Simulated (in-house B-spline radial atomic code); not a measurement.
# Sg: a fraction of an electron moved 6p → 7d

Aim: the energy of Sg as a fraction of an electron is moved 6p → 7d, to see how far it bends away from a straight line.

Method: scalar-relativistic (spin-free one-electron X2C) BLYP, spin-polarised, spherical fractional occupations, Fermi nucleus, basis-set limit. Code: in-house B-spline radial atomic code version 1.

### Step 1. The atom as given

```
element       : seaborgium (Z = 106)
charge        : 0
electrons     : 106
configuration : [Rn] 5f14 6d4 7s2
Hamiltonian   : scalar-relativistic (X2C)
nucleus       : Fermi, rms radius 5.967 fm
```

Outer shells as boxes (Hund's rule):

[Rn] 5f14 6d4 7s2
```
[Rn] core
5f [↑↓][↑↓][↑↓][↑↓][↑↓][↑↓][↑↓]
6d [↑ ][↑ ][↑ ][↑ ][  ]
7s [↑↓]
```

Where spins are not typed, each open shell is filled with up spins first.

### Step 2. The start, at fraction 0

Input settings:

```ini
Z = 106
electrons = 106.0
configuration = [Rn] 5f14 6d4 7s2
hamiltonian = x2c
method = b88,lyp
spin_polarised = True
nucleus = fermi
rms_radius = 5.966643181944908
mass_number = 269
atomic_mass = 269.128495
speed_of_light = 137.035999084
```

Main fields of the result record, rounded:

```text
status: converged
scf [iteration, energy, orbital gradient]:
  - [1, -40530.3095282, 2.56]
  - [2, -40532.5609154, 0.367]
  - [3, -40534.8366963, 0.103]
  - [4, -40535.142481, 0.0464]
  - [5, -40535.0943082, 0.0441]
  - [6, -40535.1587331, 0.0208]
  - [7, -40535.1749296, 0.00179]
  - [8, -40535.1750816, 0.000231]
  - [9, -40535.1750851, 4.49e-05]
  - [10, -40535.1750853, 1.86e-06]
  - [11, -40535.1750853, 2.57e-07]
energy [hartree]: {"total": -40535.1750853, "kinetic": 54752.4951904, "nuclear": -109452.785547, "coulomb": 14809.0693274, "xc": -643.954056537}
orbitals [hartree, bohr; first row names the columns]:
  - ["name", "occ", "eps", "<r>", "<r^2>", "<1/r>", "r_max"]
  - ["1s up", 1.0, -6055.2342, 0.0098404, 0.00014501, 198.92, 0.0049308]
  - ["1s down", 1.0, -6055.2343, 0.0098404, 0.00014501, 198.92, 0.0049308]
  - ["2s up", 1.0, -1199.2274, 0.044379, 0.0024145, 49.009, 0.037865]
  - ["2s down", 1.0, -1199.2246, 0.044379, 0.0024145, 49.009, 0.037865]
  - ["2p up", 3.0, -947.99616, 0.043534, 0.0023502, 30.27, 0.033172]
  - ["2p down", 3.0, -947.99365, 0.043534, 0.0023502, 30.27, 0.033172]
  - ["3s up", 1.0, -316.15568, 0.1175, 0.015989, 16.689, 0.10957]
  - ["3s down", 1.0, -316.15491, 0.1175, 0.015989, 16.689, 0.10957]
  - ["3p up", 3.0, -248.27067, 0.12455, 0.018145, 11.834, 0.11517]
  - ["3p down", 3.0, -248.26988, 0.12455, 0.018145, 11.834, 0.11517]
  - ["3d up", 5.0, -196.72004, 0.11579, 0.015669, 10.344, 0.095562]
  - ["3d down", 5.0, -196.71827, 0.11579, 0.015669, 10.344, 0.095563]
  - ["4s up", 1.0, -87.188625, 0.25282, 0.072386, 6.9246, 0.24309]
  - ["4s down", 1.0, -87.186483, 0.25282, 0.072387, 6.9245, 0.24309]
  - ["4p up", 3.0, -65.021919, 0.27742, 0.08759, 5.2845, 0.26536]
  - ["4p down", 3.0, -65.019976, 0.27741, 0.087589, 5.2844, 0.26537]
  - ["4d up", 5.0, -45.668907, 0.2887, 0.095868, 4.6193, 0.26973]
  - ["4d down", 5.0, -45.666588, 0.28869, 0.095865, 4.6193, 0.26973]
  - ["5s up", 1.0, -21.110306, 0.50659, 0.28728, 3.1036, 0.48887]
  - ["5s down", 1.0, -21.105031, 0.50661, 0.2873, 3.1035, 0.48886]
  - ["5p up", 3.0, -13.810074, 0.5759, 0.37259, 2.4457, 0.5491]
  - ["5p down", 3.0, -13.805503, 0.57593, 0.37261, 2.4455, 0.54913]
  - ["4f up", 7.0, -27.70222, 0.27657, 0.088448, 4.2459, 0.2285]
  - ["4f down", 7.0, -27.700066, 0.27656, 0.088443, 4.246, 0.2285]
  - ["5d up", 5.0, -7.0401208, 0.66267, 0.49842, 2.029, 0.61168]
  - ["5d down", 5.0, -7.0357153, 0.66247, 0.498, 2.0293, 0.61175]
  - ["6s up", 1.0, -3.2909583, 1.0866, 1.3186, 1.2901, 1.002]
  - ["6s down", 1.0, -3.265292, 1.0819, 1.3066, 1.2971, 1.0]
  - ["6p up", 3.0, -1.5147042, 1.3677, 2.1049, 0.95832, 1.2141]
  - ["6p down", 3.0, -1.4659786, 1.3581, 2.0763, 0.96695, 1.2077]
  - ["5f up", 7.0, -1.06504, 0.86788, 0.89638, 1.5154, 0.70502]
  - ["5f down", 7.0, -1.0518968, 0.86218, 0.88234, 1.5226, 0.70456]
  - ["6d up", 4.0, -0.14992766, 2.341, 6.5774, 0.55608, 1.7544]
  - ["7s up", 1.0, -0.26242479, 2.9684, 9.9979, 0.43058, 2.5192]
  - ["7s down", 1.0, -0.21320898, 3.1135, 11.087, 0.41013, 2.576]
sum_r [bohr^k]: {"-1": 1110.363, "1": 60.43531, "2": 85.99128}
```

It took 0.26 s on 1 thread, shared host.

### Step 3. 0.375 electron moved 6p → 7d

Settings: those of step 2 with these lines changed.

```diff
@@ -2,3 +2,3 @@
 electrons = 106.0
-configuration = [Rn] 5f14 6d4 7s2
+configuration = [Xe] 4f14 5d10 5f14 6s2 6p5.625 6d4 7s2 7d0.375
 hamiltonian = x2c
```

Result record:

```text
status: converged
iterations: 23
energy [hartree]: {"total": -40534.6064747, "kinetic": 54751.7634094, "nuclear": -109437.432046, "coulomb": 14794.8778817, "xc": -643.815719619}
orbitals [hartree, bohr; first row names the columns]:
  - ["name", "occ", "eps", "<r>"]
  - ["1s up", 1.0, -6055.3795, 0.0098404]
  - ["1s down", 1.0, -6055.3787, 0.0098404]
  - ["2s up", 1.0, -1199.3677, 0.044379]
  - ["2s down", 1.0, -1199.3641, 0.044379]
  - ["2p up", 3.0, -948.13672, 0.043533]
  - ["2p down", 3.0, -948.13316, 0.043533]
  - ["3s up", 1.0, -316.29331, 0.1175]
  - ["3s down", 1.0, -316.29193, 0.1175]
  - ["3p up", 3.0, -248.40833, 0.12455]
  - ["3p down", 3.0, -248.40688, 0.12455]
  - ["3d up", 5.0, -196.85756, 0.11579]
  - ["3d down", 5.0, -196.85507, 0.11579]
  - ["4s up", 1.0, -87.326419, 0.25282]
  - ["4s down", 1.0, -87.323214, 0.25282]
  - ["4p up", 3.0, -65.15974, 0.27742]
  - ["4p down", 3.0, -65.156729, 0.27741]
  - ["4d up", 5.0, -45.806697, 0.2887]
  - ["4d down", 5.0, -45.803213, 0.28869]
  - ["5s up", 1.0, -21.24839, 0.50659]
  - ["5s down", 1.0, -21.240812, 0.50662]
  - ["5p up", 3.0, -13.948214, 0.57591]
  - ["5p down", 3.0, -13.941586, 0.57593]
  - ["4f up", 7.0, -27.839801, 0.27657]
  - ["4f down", 7.0, -27.836541, 0.27656]
  - ["5d up", 5.0, -7.1784596, 0.66268]
  - ["5d down", 5.0, -7.1714438, 0.66233]
  - ["5f up", 7.0, -1.2022078, 0.86616]
  - ["5f down", 7.0, -1.1831772, 0.85956]
  - ["6s up", 1.0, -3.4273731, 1.0853]
  - ["6s down", 1.0, -3.3903629, 1.08]
  - ["6p up", 3.0, -1.6435603, 1.3612]
  - ["6p down", 2.625, -1.5813263, 1.3526]
  - ["6d up", 4.0, -0.24995141, 2.2183]
  - ["7s up", 1.0, -0.34372196, 2.8667]
  - ["7s down", 1.0, -0.29116516, 2.9952]
  - ["7d up", 0.375, -0.012839641, 19.092]
sum_r [bohr^k]: {"-1": 1110.219, "1": 66.30663, "2": 227.6794}
energy_minus_base [hartree]: 0.568610603
```

Wall time 1.1 s (1 thread, shared host).

energy_minus_base is the energy less that of the reference run.

### Step 4. 0.5 electron moved 6p → 7d

Settings: those of step 3 with these lines changed.

```diff
@@ -2,3 +2,3 @@
 electrons = 106.0
-configuration = [Xe] 4f14 5d10 5f14 6s2 6p5.625 6d4 7s2 7d0.375
+configuration = [Xe] 4f14 5d10 5f14 6s2 6p5.5 6d4 7s2 7d0.5
 hamiltonian = x2c
```

Result record:

```text
status: converged
iterations: 17
energy [hartree]: {"total": -40534.4084023, "kinetic": 54751.5114299, "nuclear": -109432.710268, "coulomb": 14790.5600247, "xc": -643.76958886}
orbitals [hartree, bohr; first row names the columns]:
  - ["name", "occ", "eps", "<r>"]
  - ["1s up", 1.0, -6055.4243, 0.0098404]
  - ["1s down", 1.0, -6055.4231, 0.0098404]
  - ["2s up", 1.0, -1199.4107, 0.044379]
  - ["2s down", 1.0, -1199.4068, 0.044379]
  - ["2p up", 3.0, -948.17983, 0.043533]
  - ["2p down", 3.0, -948.17592, 0.043533]
  - ["3s up", 1.0, -316.33542, 0.1175]
  - ["3s down", 1.0, -316.33384, 0.1175]
  - ["3p up", 3.0, -248.45044, 0.12455]
  - ["3p down", 3.0, -248.44878, 0.12455]
  - ["3d up", 5.0, -196.89964, 0.11579]
  - ["3d down", 5.0, -196.8969, 0.11579]
  - ["4s up", 1.0, -87.368576, 0.25282]
  - ["4s down", 1.0, -87.365014, 0.25282]
  - ["4p up", 3.0, -65.201906, 0.27742]
  - ["4p down", 3.0, -65.198535, 0.27741]
  - ["4d up", 5.0, -45.848853, 0.2887]
  - ["4d down", 5.0, -45.844976, 0.28869]
  - ["5s up", 1.0, -21.290634, 0.50659]
  - ["5s down", 1.0, -21.28228, 0.50662]
  - ["5p up", 3.0, -13.990474, 0.57592]
  - ["5p down", 3.0, -13.983151, 0.57592]
  - ["4f up", 7.0, -27.881885, 0.27657]
  - ["4f down", 7.0, -27.878253, 0.27656]
  - ["5d up", 5.0, -7.2207823, 0.66269]
  - ["5d down", 5.0, -7.2128818, 0.66228]
  - ["5f up", 7.0, -1.2441052, 0.86557]
  - ["5f down", 7.0, -1.2231057, 0.85868]
  - ["6s up", 1.0, -3.4689761, 1.0848]
  - ["6s down", 1.0, -3.428168, 1.0793]
  - ["6p up", 3.0, -1.6825216, 1.359]
  - ["6p down", 2.5, -1.6158136, 1.3507]
  - ["6d up", 4.0, -0.27926541, 2.1847]
  - ["7s up", 1.0, -0.36616984, 2.8355]
  - ["7s down", 1.0, -0.31252988, 2.9603]
  - ["7d up", 0.5, -0.015071547, 15.806]
sum_r [bohr^k]: {"-1": 1110.175, "1": 66.6576, "2": 215.8297}
energy_minus_base [hartree]: 0.766682963
```

Run time: 0.91 s. Hardware: 1 thread, shared host.

### Step 5. 0.625 electron moved 6p → 7d

Settings: those of step 4 with these lines changed.

```diff
@@ -2,3 +2,3 @@
 electrons = 106.0
-configuration = [Xe] 4f14 5d10 5f14 6s2 6p5.5 6d4 7s2 7d0.5
+configuration = [Xe] 4f14 5d10 5f14 6s2 6p5.375 6d4 7s2 7d0.625
 hamiltonian = x2c
```

Result record:

```text
status: converged
iterations: 15
energy [hartree]: {"total": -40534.2063508, "kinetic": 54751.254998, "nuclear": -109428.076484, "coulomb": 14786.3387859, "xc": -643.7236502}
orbitals [hartree, bohr; first row names the columns]:
  - ["name", "occ", "eps", "<r>"]
  - ["1s up", 1.0, -6055.4682, 0.0098404]
  - ["1s down", 1.0, -6055.4666, 0.0098404]
  - ["2s up", 1.0, -1199.4529, 0.044379]
  - ["2s down", 1.0, -1199.4487, 0.044379]
  - ["2p up", 3.0, -948.22209, 0.043533]
  - ["2p down", 3.0, -948.21783, 0.043533]
  - ["3s up", 1.0, -316.37668, 0.1175]
  - ["3s down", 1.0, -316.37488, 0.1175]
  - ["3p up", 3.0, -248.49171, 0.12455]
  - ["3p down", 3.0, -248.48982, 0.12455]
  - ["3d up", 5.0, -196.94086, 0.11579]
  - ["3d down", 5.0, -196.93788, 0.11579]
  - ["4s up", 1.0, -87.409877, 0.25282]
  - ["4s down", 1.0, -87.405956, 0.25282]
  - ["4p up", 3.0, -65.243214, 0.27742]
  - ["4p down", 3.0, -65.239483, 0.27741]
  - ["4d up", 5.0, -45.890151, 0.2887]
  - ["4d down", 5.0, -45.885879, 0.28869]
  - ["5s up", 1.0, -21.332015, 0.50659]
  - ["5s down", 1.0, -21.322881, 0.50662]
  - ["5p up", 3.0, -14.03187, 0.57592]
  - ["5p down", 3.0, -14.023847, 0.57592]
  - ["4f up", 7.0, -27.923112, 0.27657]
  - ["4f down", 7.0, -27.919104, 0.27656]
  - ["5d up", 5.0, -7.2622383, 0.66269]
  - ["5d down", 5.0, -7.2534449, 0.66223]
  - ["5f up", 7.0, -1.2851187, 0.86497]
  - ["5f down", 7.0, -1.2621445, 0.8578]
  - ["6s up", 1.0, -3.5096728, 1.0843]
  - ["6s down", 1.0, -3.4650535, 1.0786]
  - ["6p up", 3.0, -1.7205225, 1.3568]
  - ["6p down", 2.375, -1.6493452, 1.3488]
  - ["6d up", 4.0, -0.3076392, 2.1539]
  - ["7s up", 1.0, -0.38743165, 2.806]
  - ["7s down", 1.0, -0.33273051, 2.9278]
  - ["7d up", 0.625, -0.017293478, 13.789]
sum_r [bohr^k]: {"-1": 1110.131, "1": 66.99584, "2": 209.2947}
energy_minus_base [hartree]: 0.968734437
```

Wall time 0.54 s (1 thread, shared host).

### Step 6. 0.75 electron moved 6p → 7d

Settings: those of step 5 with these lines changed.

```diff
@@ -2,3 +2,3 @@
 electrons = 106.0
-configuration = [Xe] 4f14 5d10 5f14 6s2 6p5.375 6d4 7s2 7d0.625
+configuration = [Xe] 4f14 5d10 5f14 6s2 6p5.25 6d4 7s2 7d0.75
 hamiltonian = x2c
```

Result record:

```text
status: converged
iterations: 14
energy [hartree]: {"total": -40534.000472, "kinetic": 54750.9943455, "nuclear": -109423.616475, "coulomb": 14782.2998754, "xc": -643.67821768}
orbitals [hartree, bohr; first row names the columns]:
  - ["name", "occ", "eps", "<r>"]
  - ["1s up", 1.0, -6055.5104, 0.0098404]
  - ["1s down", 1.0, -6055.5085, 0.0098404]
  - ["2s up", 1.0, -1199.4934, 0.044379]
  - ["2s down", 1.0, -1199.4889, 0.044379]
  - ["2p up", 3.0, -948.2627, 0.043533]
  - ["2p down", 3.0, -948.25808, 0.043533]
  - ["3s up", 1.0, -316.41626, 0.1175]
  - ["3s down", 1.0, -316.41426, 0.1175]
  - ["3p up", 3.0, -248.5313, 0.12455]
  - ["3p down", 3.0, -248.52919, 0.12455]
  - ["3d up", 5.0, -196.98041, 0.11579]
  - ["3d down", 5.0, -196.97718, 0.11579]
  - ["4s up", 1.0, -87.449505, 0.25282]
  - ["4s down", 1.0, -87.445222, 0.25282]
  - ["4p up", 3.0, -65.28285, 0.27742]
  - ["4p down", 3.0, -65.278754, 0.27741]
  - ["4d up", 5.0, -45.929775, 0.2887]
  - ["4d down", 5.0, -45.925107, 0.28869]
  - ["5s up", 1.0, -21.371719, 0.50659]
  - ["5s down", 1.0, -21.361799, 0.50662]
  - ["5p up", 3.0, -14.071586, 0.57592]
  - ["5p down", 3.0, -14.062857, 0.57592]
  - ["4f up", 7.0, -27.962664, 0.27657]
  - ["4f down", 7.0, -27.958279, 0.27656]
  - ["5d up", 5.0, -7.3020116, 0.66269]
  - ["5d down", 5.0, -7.2923163, 0.66218]
  - ["5f up", 7.0, -1.324433, 0.86436]
  - ["5f down", 7.0, -1.2994761, 0.85692]
  - ["6s up", 1.0, -3.548648, 1.0838]
  - ["6s down", 1.0, -3.5002002, 1.078]
  - ["6p up", 3.0, -1.7567537, 1.3545]
  - ["6p down", 2.25, -1.6811044, 1.3469]
  - ["6d up", 4.0, -0.33428813, 2.1259]
  - ["7s up", 1.0, -0.40677249, 2.7787]
  - ["7s down", 1.0, -0.35103863, 2.8977]
  - ["7d up", 0.75, -0.019299108, 12.244]
sum_r [bohr^k]: {"-1": 1110.09, "1": 67.19996, "2": 202.4443}
energy_minus_base [hartree]: 1.17461326
```

Wall time 0.47 s (1 thread, shared host).

### Step 7. 0.875 electron moved 6p → 7d

Settings: those of step 6 with these lines changed.

```diff
@@ -2,3 +2,3 @@
 electrons = 106.0
-configuration = [Xe] 4f14 5d10 5f14 6s2 6p5.25 6d4 7s2 7d0.75
+configuration = [Xe] 4f14 5d10 5f14 6s2 6p5.125 6d4 7s2 7d0.875
 hamiltonian = x2c
```

Result record:

```text
status: converged
iterations: 12
energy [hartree]: {"total": -40533.7909004, "kinetic": 54750.7289566, "nuclear": -109419.168073, "coulomb": 14778.2814899, "xc": -643.633273585}
orbitals [hartree, bohr; first row names the columns]:
  - ["name", "occ", "eps", "<r>"]
  - ["1s up", 1.0, -6055.5526, 0.0098404]
  - ["1s down", 1.0, -6055.5503, 0.0098404]
  - ["2s up", 1.0, -1199.5338, 0.044379]
  - ["2s down", 1.0, -1199.5291, 0.044379]
  - ["2p up", 3.0, -948.30319, 0.043533]
  - ["2p down", 3.0, -948.29821, 0.043533]
  - ["3s up", 1.0, -316.45571, 0.1175]
  - ["3s down", 1.0, -316.45349, 0.1175]
  - ["3p up", 3.0, -248.57075, 0.12455]
  - ["3p down", 3.0, -248.56841, 0.12455]
  - ["3d up", 5.0, -197.01983, 0.11579]
  - ["3d down", 5.0, -197.01634, 0.11579]
  - ["4s up", 1.0, -87.488992, 0.25282]
  - ["4s down", 1.0, -87.484344, 0.25282]
  - ["4p up", 3.0, -65.322344, 0.27742]
  - ["4p down", 3.0, -65.317881, 0.27741]
  - ["4d up", 5.0, -45.969257, 0.2887]
  - ["4d down", 5.0, -45.964189, 0.28869]
  - ["5s up", 1.0, -21.411274, 0.50659]
  - ["5s down", 1.0, -21.400564, 0.50663]
  - ["5p up", 3.0, -14.111153, 0.57593]
  - ["5p down", 3.0, -14.101712, 0.57592]
  - ["4f up", 7.0, -28.002073, 0.27657]
  - ["4f down", 7.0, -27.997308, 0.27656]
  - ["5d up", 5.0, -7.3416327, 0.66269]
  - ["5d down", 5.0, -7.3310268, 0.66213]
  - ["5f up", 7.0, -1.3635782, 0.86375]
  - ["5f down", 7.0, -1.3366313, 0.85604]
  - ["6s up", 1.0, -3.5874309, 1.0833]
  - ["6s down", 1.0, -3.5351384, 1.0773]
  - ["6p up", 3.0, -1.7927451, 1.3522]
  - ["6p down", 2.125, -1.7126226, 1.3449]
  - ["6d up", 4.0, -0.36074271, 2.1002]
  - ["7s up", 1.0, -0.42574658, 2.7535]
  - ["7s down", 1.0, -0.36897548, 2.8692]
  - ["7d up", 0.875, -0.021335495, 11.164]
sum_r [bohr^k]: {"-1": 1110.048, "1": 67.43764, "2": 198.3651}
energy_minus_base [hartree]: 1.38418483
```

Wall time 0.41 s (1 thread, shared host).

### Step 8. 1 electron moved 6p → 7d

Settings: those of step 7 with these lines changed.

```diff
@@ -2,3 +2,3 @@
 electrons = 106.0
-configuration = [Xe] 4f14 5d10 5f14 6s2 6p5.125 6d4 7s2 7d0.875
+configuration = [Xe] 4f14 5d10 5f14 6s2 6p5 6d4 7s2 7d1
 hamiltonian = x2c
```

Result record:

```text
status: converged
iterations: 11
energy [hartree]: {"total": -40533.5776613, "kinetic": 54750.4596506, "nuclear": -109414.720564, "coulomb": 14774.2721739, "xc": -643.588921551}
orbitals [hartree, bohr; first row names the columns]:
  - ["name", "occ", "eps", "<r>"]
  - ["1s up", 1.0, -6055.5947, 0.0098404]
  - ["1s down", 1.0, -6055.5921, 0.0098404]
  - ["2s up", 1.0, -1199.5742, 0.044379]
  - ["2s down", 1.0, -1199.5691, 0.044379]
  - ["2p up", 3.0, -948.34365, 0.043533]
  - ["2p down", 3.0, -948.33831, 0.043533]
  - ["3s up", 1.0, -316.49513, 0.1175]
  - ["3s down", 1.0, -316.4927, 0.1175]
  - ["3p up", 3.0, -248.61017, 0.12455]
  - ["3p down", 3.0, -248.60761, 0.12455]
  - ["3d up", 5.0, -197.05921, 0.11579]
  - ["3d down", 5.0, -197.05547, 0.11579]
  - ["4s up", 1.0, -87.528443, 0.25282]
  - ["4s down", 1.0, -87.523429, 0.25282]
  - ["4p up", 3.0, -65.361802, 0.27742]
  - ["4p down", 3.0, -65.356971, 0.27741]
  - ["4d up", 5.0, -46.008704, 0.2887]
  - ["4d down", 5.0, -46.003233, 0.28869]
  - ["5s up", 1.0, -21.450789, 0.50659]
  - ["5s down", 1.0, -21.439282, 0.50663]
  - ["5p up", 3.0, -14.150677, 0.57593]
  - ["5p down", 3.0, -14.140518, 0.57591]
  - ["4f up", 7.0, -28.041447, 0.27657]
  - ["4f down", 7.0, -28.036298, 0.27655]
  - ["5d up", 5.0, -7.3812074, 0.66269]
  - ["5d down", 5.0, -7.369682, 0.66208]
  - ["5f up", 7.0, -1.4026609, 0.86314]
  - ["5f down", 7.0, -1.3737159, 0.85517]
  - ["6s up", 1.0, -3.6261279, 1.0828]
  - ["6s down", 1.0, -3.5699733, 1.0767]
  - ["6p up", 3.0, -1.8286094, 1.35]
  - ["6p down", 2.0, -1.7440094, 1.343]
  - ["6d up", 4.0, -0.38712618, 2.0759]
  - ["7s up", 1.0, -0.44447407, 2.7289]
  - ["7s down", 1.0, -0.38668491, 2.8419]
  - ["7d up", 1.0, -0.023526746, 10.35]
sum_r [bohr^k]: {"-1": 1110.006, "1": 67.67952, "2": 195.3834}
energy_minus_base [hartree]: 1.59742391
```

Wall time 0.39 s (1 thread, shared host).

### Step 9. Energy against the fraction

| fraction | energy change (eV) | less the straight line (eV) | level 6p down (eV) | level 7d up (eV) | sum of <r²> (bohr²) |
| --- | --- | --- | --- | --- | --- |
| 0 | 0.0000 | 0.0000 | -39.891 | empty | 85.991 |
| 0.375 | 15.4727 | -0.8279 | -43.030 | -0.349 | 227.68 |
| 0.5 | 20.8625 | -0.8716 | -43.969 | -0.410 | 215.83 |
| 0.625 | 26.3606 | -0.8070 | -44.881 | -0.471 | 209.29 |
| 0.75 | 31.9629 | -0.6382 | -45.745 | -0.525 | 202.44 |
| 0.875 | 37.6656 | -0.3690 | -46.603 | -0.581 | 198.37 |
| 1 | 43.4681 | 0.0000 | -47.457 | -0.640 | 195.38 |

What this shows: From fraction 0 to 1 the energy changes by 43.468 eV. It sags under the straight line by up to 0.87 eV (at 0.5). Slater's transition state, the slope from the orbital energies at fraction 0.5 (Janak's theorem), gives 43.558 eV for the whole step.

Members of this set that are not shown: 2 did not converge.
